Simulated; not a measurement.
# N on a two-dimensional sheet of GaO of the M2X2 type: a line through a two-coordinate scan

Aim: follow the energy of N on a two-dimensional sheet of GaO of the M2X2 type (4 atoms of substrate and one adsorbate in a 1 × 1 cell) along one coordinate, position of N5 along the long diagonal of the hexagonal surface cell, from above O3, with the other held at height of N5 above the plane of O3 = 1.93 Å.

Method: DFT PBE+D3(BJ), scalar-relativistic, plane waves, PAW.

21 further runs of the same task are left out: 1 that didn't finish, 20 set aside as unsound or not needed. Runs told in other sessions of the task aren't counted.

### Step 1. The starting structure

The structure is hexagonal, space group P-6m2 (No. 187). The conventional cell has a = 3.083 Å, b = 3.083 Å, c = 20.971 Å, α = 90.00°, β = 90.00°, γ = 120.00°. Around Ga (site symmetry 3m) lie 3 O at 1.93 Å. O (site symmetry 3m) is surrounded by 3 Ga at 1.93 Å.

As a file:

```
CELL_PARAMETERS angstrom
3.08319 0.00000 0.00000
-1.54160 2.67012 0.00000
0.00000 0.00000 20.97067
ATOMIC_POSITIONS crystal
Ga 0.00000 0.00000 0.34483
Ga 0.00000 0.00000 0.22600
O 0.33333 0.66667 0.38009
O 0.33333 0.66667 0.19074
```

This is the clean substrate in the cell of the map, relaxed beforehand with the same method.

### Step 2. The scan

Atoms count from 1 in the order of the input.

N is moved along a line over the surface and along the normal, above a rigid substrate.

The axes are (1) position of N5 along the long diagonal of the hexagonal surface cell, from above O3: 9 values from 0.00 to 4.75 Å, periodic; (2) height of N5 above the plane of O3: 8 values from −0.30 to 3.13 Å.

Nothing else is relaxed. Points are written as (first, second).

### Step 3. Point (0.00 Å, 1.93 Å)

The cell repeats along c, and a dipole correction in the vacuum removes the field between the copies.

Contents of input.yaml:

```yaml
crystal:
  lattice:
    - [3.0831937145, 0.0, 0.0]
    - [-1.5415968572, 2.6701240815, 0.0]
    - [0.0, 0.0, 20.9706664924]
  atoms:
    - { symbol: Ga, position: [0.0, 0.0, 0.3448307278] }
    - { symbol: Ga, position: [0.0, 0.0, 0.2259983633] }
    - { symbol: O, position: [0.3333333333, 0.6666666667, 0.3800864648] }
    - { symbol: O, position: [0.3333333333, 0.6666666667, 0.1907426262] }
    - { symbol: "N", position: [0.3333333333, 0.6666666667, 0.472119782], spin: 3.0 }
basis:
  ecutwfc: 420
kpoints:
  mp_grid: { grid: [9, 9, 1] }
hamiltonian:
  xc: pbe
  pseudopotentials: { kind: paw, paw: { folder: soft_1 } }
  dispersion: d3bj
scf:
  occupations: { method: gaussian, width: 0.05 }
output:
  forces: true
  eigenvalues: true
  populations: true
magnetization:
  spin_polarized: true
efield:
  axis: 3
  dipole_correction: true
  ramp_width: 0.04
```

On the command line:

```
> dft run input.yaml --threads 1 --pin off --max-ram 3072MiB --backend cpu --events-out ev --progress --plain --runs-dir out
```

Output, shortened:

```text
Warning: RAYON_NUM_THREADS=1 ignored (pool sized by the plan → 1); use --threads N
[...]
Pseudopotentials: kind: paw
Pseudopotential: Ga, paw, valence charge 13, recommended cutoff 420 eV (normal), <dir>
Pseudopotential: O, paw, valence charge 6, recommended cutoff 420 eV (normal), <dir>
Pseudopotential: N, paw, valence charge 5, recommended cutoff 420 eV (normal), <dir>
Functional definition: PBE
[...]
Crystal: 5 atoms, lattice volume = 172.641 Å³
Basis set: ecut = 420 eV, 3371 PW (Γ), exchange–correlation on 48×48×288 points (8 copies of the dense FFT grid, shifted against one another)
Bands: 28, of which v1, the nominal top of the filled ones, is band 22 counted from 1 (21 counted from 0)
Symmetry: 6 space group operations
[...]
Work function:   Φ+ = 6.4808 eV   Φ− = 5.2962 eV
Levels:          The Fermi level and band energies are counted from a zero that moves with the ramp; work functions are not
[...]
--- Forces (eV/Å), atoms counted from 1 ---
  atom   1  Ga     0.00000000    -0.00000000    -0.82375262
  atom   2  Ga    -0.00000000     0.00000000    -0.14983224
  atom   3  O      0.00000000    -0.00000000    -1.56996772
  atom   4  O      0.00000000     0.00000000     0.07833655
  atom   5  N     -0.00000000     0.00000000     2.46515063
[...]
--- Band table (eV; the first three rows and the last of 24) ---
[...]
--- Löwdin populations: 5 sites ---
  site symbol       q [e]    m [muB]
     0     Ga     12.3802     0.0385
     1     Ga     12.2863     0.0517
     2      O      6.5601     0.0993
     3      O      6.6429     0.0370
     4      N      5.0212     2.7351
  spilling = 0.002541 (of n_electrons = 43.000000)
```

It took 18 s on 1 thread of Arm Neoverse V1, shared host; peak memory 0.41 GiB.

This gives work function 6.48 eV (top face), 5.30 eV (bottom face); dipole along +c -0.054 e·Å per cell.

### Step 4. Point (0.59 Å, 1.93 Å)

Changes to input.yaml since step 3:

```diff
@@ -10,3 +10,3 @@
     - { symbol: O, position: [0.3333333333, 0.6666666667, 0.1907426262] }
-    - { symbol: "N", position: [0.3333333333, 0.6666666667, 0.472119782], spin: 3.0 }
+    - { symbol: "N", position: [0.4444444444, 0.5555555556, 0.472119782], spin: 3.0 }
 basis:
```

On the command line:

```
> dft run input.yaml --threads 1 --pin off --max-ram 3072MiB --backend cpu --events-out ev --progress --plain --runs-dir out
```

Output:

```text
[... 49 lines left out ...]
SCF 1 converged in 17 iterations: F = -9080.446071 eV  dr2 = 2.74e-10
this state was not tested for a lower state beside it, because the mixer in use, unlike msr1, does not test its closes by its own steps (another_mixer; see scf.mixing.algorithm and scf.lower_state_search)
SCF converged after 17 iterations
Magnetization: 2.9853 μB (22.9927 up, 20.0073 down)
Absolute magnetization: 2.9985 μB (∫|ρ↑−ρ↓|, with the PAW one-centre terms)
Spin contamination: 0.0083 ħ² per cell (⟨S²⟩ above its minimum at these occupations)
Per-site moments (μB) at R_I (Å): [(0.007626523850954099, 0.7950997862054355), (0.007700518572711823, 0.7950997865372387), (0.08457830302313801, 0.7950997862054355), (0.024545038841121306, 0.7950997865372387), (2.0838748156227362, 0.8329004422289334)]
Free energy (F): -9080.446071 eV
Harris-Foulkes:  -9080.446071 eV  (|F-HF|=9.58e-9)
Internal energy: -9080.445431 eV  (E = F + TS)
E sigma→0 (E₀):  -9080.445751 eV
Entropy (-TS):   -0.000640 eV (-0.128 meV/atom)
Fermi energy:    -0.951125 eV
Dipole field:    D = -0.055201 V/Å  (p = -0.052666 e·Å, saw-weighted, corrected)
Work function:   Φ+ = 6.6846 eV   Φ− = 5.5270 eV
Levels:          The Fermi level and band energies are counted from a zero that moves with the ramp; work functions are not
--- Per-component energies (eV) ---
  E_band       = -518.438605
  E_kinetic    = 679.004847
  E_local      = -36575.814863  (includes V_loc(G=0)·N_el)
  E_nonlocal   = -37.982477
  E_hartree    = 18356.486126
  E_xc         = -324.691003
  E_vxc        = -363.911530  (∫ρ·V_xc dr)
  E_paw        = -4442.104891  (= ΣΔE_a)
  E_vpaw       = -931.502601  (= ΣTr[D̂ρ^β])
  E_aug_tail   = 0.001843  (compensation charges beyond the density's cutoff)
  E_efield     = 0.001454  (sawtooth field / dipole correction)
  E_vefield    = -1.207001  (∫n·V_field dr)
  E_ewald      = 13265.351060
  E_disp       = -0.697527  (pairwise vdW)
  E_smearing   = -0.000640  (= −TS)
  E_closure    = -0.000000  (closes the sum)
  Σ components = -9080.446071   (vs F -9080.446071, Δ=0.00e0)
--- Forces (eV/Å), atoms counted from 1 ---
  atom   1  Ga    -0.01510355     0.00872004    -0.45021931
  atom   2  Ga    -0.01346638     0.00777482    -0.10753273
  atom   3  O     -0.45367922     0.26193182    -1.34409279
  atom   4  O     -0.00699589     0.00403908     0.05530847
  atom   5  N      0.48919976    -0.28243961     1.84645713
  max |Σ_I F_I| component: 7.92e-5 eV/Å
--- Band table (eV; the first three rows and the last of 50) ---
  k-point 0 ↑: bands = ["-21.6959", "-21.0692", "-16.3089", "-16.3069", "-16.1897", "-16.0874", "-16.0868", "-15.9939", "-15.9922", "-15.7517", "-15.7515", "-15.7369", "-14.9212", "-9.2526", "-6.3060", "-4.9901", "-4.9394", "-4.3773", "-4.3773", "-3.8196", "-2.1111", "-1.7865", "-1.4120", "-0.1764", "2.0931", "4.3363", "5.2295", "5.6914"]
  k-point 1 ↑: bands = ["-21.6276", "-21.0020", "-16.2924", "-16.2820", "-16.1719", "-16.0632", "-16.0584", "-16.0012", "-15.9921", "-15.7815", "-15.7538", "-15.6847", "-14.8530", "-9.1028", "-6.3138", "-5.5973", "-5.0926", "-4.9632", "-4.5084", "-3.5936", "-2.1560", "-1.9761", "-1.2292", "0.2107", "2.5923", "4.5776", "5.4751", "5.9160"]
  k-point 2 ↑: bands = ["-21.4545", "-20.8327", "-16.2468", "-16.2190", "-16.1323", "-16.0197", "-16.0010", "-15.9712", "-15.9642", "-15.7993", "-15.7563", "-15.5958", "-14.6689", "-8.8198", "-6.9798", "-6.3831", "-5.6244", "-5.3679", "-4.8291", "-3.3490", "-2.7259", "-2.1102", "-1.0470", "1.1673", "3.2452", "4.5955", "5.2675", "6.1831"]
  k-point 24 ↓: bands = ["-20.9771", "-20.4815", "-16.1959", "-16.1343", "-16.0674", "-15.9539", "-15.9373", "-15.8806", "-15.7224", "-15.6751", "-15.6099", "-15.3280", "-10.4474", "-9.2979", "-8.6857", "-5.8082", "-5.8049", "-5.3591", "-4.9117", "-2.8640", "-0.1622", "0.3662", "2.1186", "2.2288", "3.0094", "4.4700", "5.7693", "7.1358"]
--- Löwdin populations: 5 sites ---
  site symbol       q [e]    m [muB]
     0     Ga     12.3709     0.0266
     1     Ga     12.2874     0.0379
     2      O      6.5726     0.0908
     3      O      6.6437     0.0275
     4      N      5.0171     2.7929
  spilling = 0.002518 (of n_electrons = 43.000000)
```

It took 42 s on 1 thread of Arm Neoverse V1, shared host; peak memory 0.47 GiB.

From the log: work function 6.68 eV (top face), 5.53 eV (bottom face); dipole along +c -0.053 e·Å per cell.

### Step 5. Point (1.19 Å, 1.93 Å)

Changes to input.yaml since step 4:

```diff
@@ -10,3 +10,3 @@
     - { symbol: O, position: [0.3333333333, 0.6666666667, 0.1907426262] }
-    - { symbol: "N", position: [0.4444444444, 0.5555555556, 0.472119782], spin: 3.0 }
+    - { symbol: "N", position: [0.5555555556, 0.4444444444, 0.472119782], spin: 3.0 }
 basis:
```

On the command line:

```
> dft run input.yaml --threads 1 --pin off --max-ram 3072MiB --backend cpu --events-out ev --progress --plain --runs-dir out
```

Output, shortened:

```text
Warning: RAYON_NUM_THREADS=1 ignored (pool sized by the plan → 1); use --threads N
[...]
[... 5 set-up lines as earlier in the session ...]
[...]
Crystal: 5 atoms, lattice volume = 172.641 Å³
[...]
  atom   3  O     -0.29624393     0.17103651    -0.79029290
  atom   4  O     -0.00350207     0.00202192     0.01872279
  atom   5  N      0.31625025    -0.18258716     0.85867511
[...]
--- Band table (eV; the first three rows and the last of 50) ---
[...]
--- Löwdin populations: 5 sites ---
  site symbol       q [e]    m [muB]
     0     Ga     12.3604     0.0133
     1     Ga     12.2883     0.0186
     2      O      6.5958     0.0725
     3      O      6.6449     0.0152
     4      N      5.0033     2.8765
  spilling = 0.002494 (of n_electrons = 43.000000)
```

Run time: 35 s. Hardware: 1 thread of Arm Neoverse V1, shared host; peak memory 0.46 GiB.

Read from this run: gap on the mesh 0.68 eV (a mesh can miss band crossings, so it may be none); dipole along +c -0.038 e·Å per cell.

[end of part 1 of 4]
